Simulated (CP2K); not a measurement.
**InSiH5 (SMILES [SiH3][InH2]): GFN1-xTB**

What is the energy change on altering one bond length of InSiH5 at GFN1-xTB? 

The calculation is run with CP2K 2026.2.

2 further runs of the same task are left out: 2 set aside as unsound or not needed.

## 1. The structure to begin with

InSiH5: 7 atoms, total charge 0, spin state singlet. As SMILES, `[SiH3][InH2]`. Geometry: relaxed at PBE0-D4/def2-TZVP.

Bond lengths: Si1–In2 2.575 Å, Si1–H3 1.489 Å, Si1–H4 1.490 Å, Si1–H5 1.491 Å, In2–H6 1.729 Å, In2–H7 1.730 Å. Angles: Si1–In2–H6 122.1°, Si1–In2–H7 119.9°, In2–Si1–H3 113.2°, In2–Si1–H4 110.5°, In2–Si1–H5 110.1°, H6–In2–H7 118.0°, H3–Si1–H4 107.8°, H3–Si1–H5 107.7°, H4–Si1–H5 107.3°.

## 2. A single-point energy at GFN1-xTB

molecule.pdb reads:

```
HETATM    1 Si   MOL A   1      -0.667  -0.642  -0.642  1.00  0.00          SI
HETATM    2 In   MOL A   1       0.831   0.838   0.840  1.00  0.00          IN
HETATM    3 H    MOL A   1      -2.120  -0.371  -0.464  1.00  0.00           H
HETATM    4 H    MOL A   1      -0.432  -2.083  -0.346  1.00  0.00           H
HETATM    5 H    MOL A   1      -0.338  -0.426  -2.080  1.00  0.00           H
HETATM    6 H    MOL A   1       0.179   2.062   1.872  1.00  0.00           H
HETATM    7 H    MOL A   1       2.547   0.622   0.819  1.00  0.00           H
END
```

calc.inp reads:

```
&FORCE_EVAL
   METHOD Quickstep
   &DFT
      &QS
         METHOD XTB
         EPS_DEFAULT 1.0E-10
         &XTB
            GFN_TYPE TBLITE
            &TBLITE
               METHOD GFN1
            &END
            CHECK_ATOMIC_CHARGES F
         &END
      &END
      &POISSON
         PERIODIC NONE
         POISSON_SOLVER ANALYTIC
      &END
      &SCF
         SCF_GUESS ATOMIC
         EPS_SCF 1.0E-06
         MAX_SCF 150
         ADDED_MOS 8
         &DIAGONALIZATION
            ALGORITHM STANDARD
         &END
         &MIXING
            METHOD DIRECT_P_MIXING
            ALPHA 0.4
         &END
         &SMEAR ON
            METHOD FERMI_DIRAC
            ELECTRONIC_TEMPERATURE [K] 300
         &END
      &END
      &PRINT
         &MOMENTS
            PERIODIC F
            REFERENCE COM
            MAX_MOMENT 1
         &END
         &MO ON
            ENERGIES T
            OCCUPATION_NUMBERS T
            NDIGITS 6
            &EACH
               QS_SCF 0
            &END
            ADD_LAST NUMERIC
         &END
         &HIRSHFELD OFF
         &END
      &END
   &END
   &SUBSYS
      &CELL
         ABC 14.7 14.1 14
         PERIODIC NONE
      &END
      &TOPOLOGY
         COORD_FILE_NAME molecule.pdb
         COORD_FILE_FORMAT PDB
         CONN_FILE_FORMAT OFF
         &CENTER_COORDINATES
         &END
      &END
   &END
&END

&GLOBAL
   PROJECT_NAME calc
   RUN_TYPE ENERGY
   PRINT_LEVEL MEDIUM
&END
```

Run with:

```console
OMP_NUM_THREADS=1 cp2k.psmp -i calc.inp -o calc.out
```

The program printed, cut to the lines that bear on the results:

```text
CP2K| version string:                                       CP2K version 2026.2
[...]
 GLOBAL| Method name                                                        CP2K
[...]
 GLOBAL| Run type                                                         ENERGY
[...]
                             - Atoms:                                          7
[...]
                             - Spherical basis functions:                     28
[...]
 Number of electrons:                                                         12
[...]
  *** SCF run converged in    10 steps ***
[...]
  Fermi energy:                                                -0.26743269602953
[...]
 TB_DIPOLE| Moment [Debye]          0.03821672       0.10442074       0.10839033
 TB_DIPOLE| Derivative [a.u.]       0.00000000       0.00000000       0.00000000
[...]
 ENERGY| Total FORCE_EVAL ( QS ) energy [hartree]             -6.046299855427125
[...]
```

Wall time 0.24 s (1 thread of Arm Neoverse V2, shared host).

## 3. The distorted shape, same level

molecule.pdb reads:

```
HETATM    1 Si   MOL A   1      -0.231  -0.723  -0.696  1.00  0.00          SI
HETATM    2 In   MOL A   1       1.267   0.756   0.787  1.00  0.00          IN
HETATM    3 H    MOL A   1      -2.120  -0.371  -0.464  1.00  0.00           H
HETATM    4 H    MOL A   1       0.004  -2.164  -0.399  1.00  0.00           H
HETATM    5 H    MOL A   1       0.098  -0.507  -2.134  1.00  0.00           H
HETATM    6 H    MOL A   1       0.615   1.981   1.818  1.00  0.00           H
HETATM    7 H    MOL A   1       2.983   0.541   0.766  1.00  0.00           H
END
```

gas.inp reads:

```
&GLOBAL
    PROJECT_NAME gas
    RUN_TYPE ENERGY
    PRINT_LEVEL MEDIUM
&END GLOBAL

&FORCE_EVAL
    METHOD QUICKSTEP
    &DFT
        CHARGE 0
        MULTIPLICITY 1
        &QS
            METHOD XTB
            EPS_DEFAULT 1.0E-10
            &XTB
                GFN_TYPE TBLITE
                &TBLITE
                    METHOD GFN1
                &END TBLITE
                CHECK_ATOMIC_CHARGES F
            &END XTB
        &END QS
        &POISSON
            PERIODIC NONE
            POISSON_SOLVER ANALYTIC
        &END POISSON
        # self-consistent field
        &SCF
            SCF_GUESS ATOMIC
            EPS_SCF 1.0E-06
            MAX_SCF 150
            ADDED_MOS 8
            &DIAGONALIZATION
                ALGORITHM STANDARD
            &END DIAGONALIZATION
            &MIXING
                METHOD DIRECT_P_MIXING
                ALPHA 0.4
            &END MIXING
            &SMEAR ON
                METHOD FERMI_DIRAC
                ELECTRONIC_TEMPERATURE [K] 300
            &END SMEAR
        &END SCF
        &PRINT
            &MOMENTS
                PERIODIC F
                REFERENCE COM
                MAX_MOMENT 1
            &END MOMENTS
            &MO ON
                ENERGIES T
                OCCUPATION_NUMBERS T
                NDIGITS 6
                &EACH
                    QS_SCF 0
                &END EACH
                ADD_LAST NUMERIC
            &END MO
            &HIRSHFELD OFF
            &END HIRSHFELD
        &END PRINT
    &END DFT
    # atoms, cell and kinds
    &SUBSYS
        # box in angstrom
        &CELL
            ABC [angstrom] 15.1 14.1 14
            PERIODIC NONE
        &END CELL
        &TOPOLOGY
            COORD_FILE_NAME molecule.pdb
            COORD_FILE_FORMAT PDB
            CONN_FILE_FORMAT OFF
            &CENTER_COORDINATES
            &END CENTER_COORDINATES
        &END TOPOLOGY
    &END SUBSYS
&END FORCE_EVAL
```

Run with:

```console
OMP_NUM_THREADS=1 cp2k.psmp -i gas.inp > gas.out 2>&1
```

The program printed, cut to the lines that bear on the results:

```text
CP2K| version string:                                       CP2K version 2026.2
[...]
 GLOBAL| Method name                                                        CP2K
[...]
 GLOBAL| Run type                                                         ENERGY
[...]
                             - Atoms:                                          7
[...]
                             - Spherical basis functions:                     28
[...]
 Number of electrons:                                                         12
[...]
  *** SCF run converged in    11 steps ***
[...]
  Fermi energy:                                                -0.27143113513068
[...]
 TB_DIPOLE| Moment [Debye]          0.62238647      -0.10716101      -0.05810725
 TB_DIPOLE| Derivative [a.u.]       0.00000000       0.00000000       0.00000000
[...]
 ENERGY| Total FORCE_EVAL ( QS ) energy [hartree]             -6.013062033626142
[...]
```

It took 0.22 s on 1 thread of Arm Neoverse V2, shared host.

## 4. Outcome

At GFN1-xTB:

| quantity | value |
| --- | --- |
| first shape: total energy | -6.04630 Eh |
| first shape: dipole moment (from atomic charges alone) | 0.16 D |
| first shape: HOMO energy | -10.61 eV |
| first shape: LUMO energy | -6.36 eV |
| first shape: HOMO–LUMO gap | 4.24 eV |
| first shape: dispersion energy | -4.18 kJ/mol |
| distorted shape: total energy | -6.01306 Eh |
| distorted shape: dipole moment (from atomic charges alone) | 0.63 D |
| distorted shape: HOMO energy | -10.60 eV |
| distorted shape: LUMO energy | -6.47 eV |
| distorted shape: HOMO–LUMO gap | 4.13 eV |
| distorted shape: dispersion energy | -4.87 kJ/mol |
| energy change with the Si1–H3 bond stretched from 1.489 to 1.935 Å | 0.904 eV |

With the Si1–H3 bond stretched from 1.489 to 1.935 Å the energy rises by 0.90 eV (20.9 kcal/mol). The first shape isn't relaxed at this level, so the change isn't measured from a minimum. The dipole (first shape) comes from point charges on the atoms alone, without atomic dipoles, so it is partial. The dipole (distorted shape) comes from point charges on the atoms alone, without atomic dipoles, so it is partial.
